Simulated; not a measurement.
# BaSrB2: the cost of one run

Method: DFT PBE, scalar-relativistic, plane waves, PAW.

2 further runs of the same task are left out: 1 that didn't finish, 1 set aside as unsound or not needed.

### Step 1. The starting structure

It takes space group P3m1 (No. 156, trigonal). The conventional cell has a = 3.852 Å, b = 3.852 Å, c = 10.481 Å, α = 90.00°, β = 90.00°, γ = 120.00°. Around Ba (site symmetry 3m) lie 3 B at 3.24 Å. Sr (site symmetry 3m) has 3 B at 3.08 Å as nearest neighbours. Around B (site symmetry 3m) lie 3 B at 3.07 Å and 3 Sr at 3.08 Å. B (site symmetry 3m) is surrounded by 3 B at 3.07 Å and 3 Ba at 3.24 Å.

Coordinates:

```
CELL_PARAMETERS angstrom
3.85154 0.00000 0.00000
-1.92577 3.33553 0.00000
0.00000 0.00000 10.48055
ATOMIC_POSITIONS crystal
Ba 0.33333 0.66667 0.63074
Sr 0.00000 0.00000 0.00000
B 0.33333 0.66667 0.20360
B 0.66667 0.33333 0.40572
```

A structure generator made this guess: close-packed layers stacked ABCB|A (P3m1, No. 156). Lengths come from tabulated atomic sizes and are only a guess.

### Step 2. A first look at the guess

Input file input.yaml:

```yaml
crystal:
  lattice:
    - [3.85153853, 0.0, 0.0]
    - [-1.92576927, 3.33553021, 0.0]
    - [0.0, 0.0, 10.48055066]
  atoms:
    - { symbol: Ba, position: [0.33333333, 0.66666667, 0.63073579] }
    - { symbol: Sr, position: [0.0, 0.0, 0.0] }
    - { symbol: B, position: [0.33333333, 0.66666667, 0.20360208] }
    - { symbol: B, position: [0.66666667, 0.33333333, 0.40572373] }
basis:
  ecutwfc: 420
kpoints:
  mp_grid: { grid: [6, 6, 2] }
hamiltonian:
  xc: pbe
scf:
  occupations: { method: gaussian, width: 0.1 }
  lower_state_search: "off"
output:
  forces: true
  stress: true
  eigenvalues: true
```

Launch:

```sh
> dft run input.yaml --threads 1 --pin off --max-ram 2560MiB --backend cpu --events-out ev --progress --plain --runs-dir out
```

Q: Estimate wall time and peak memory on 1 thread of Intel Xeon Platinum 8375C at 2.90GHz (Ice Lake), shared host.

About 2.7 s, with a peak of 0.38 GiB.
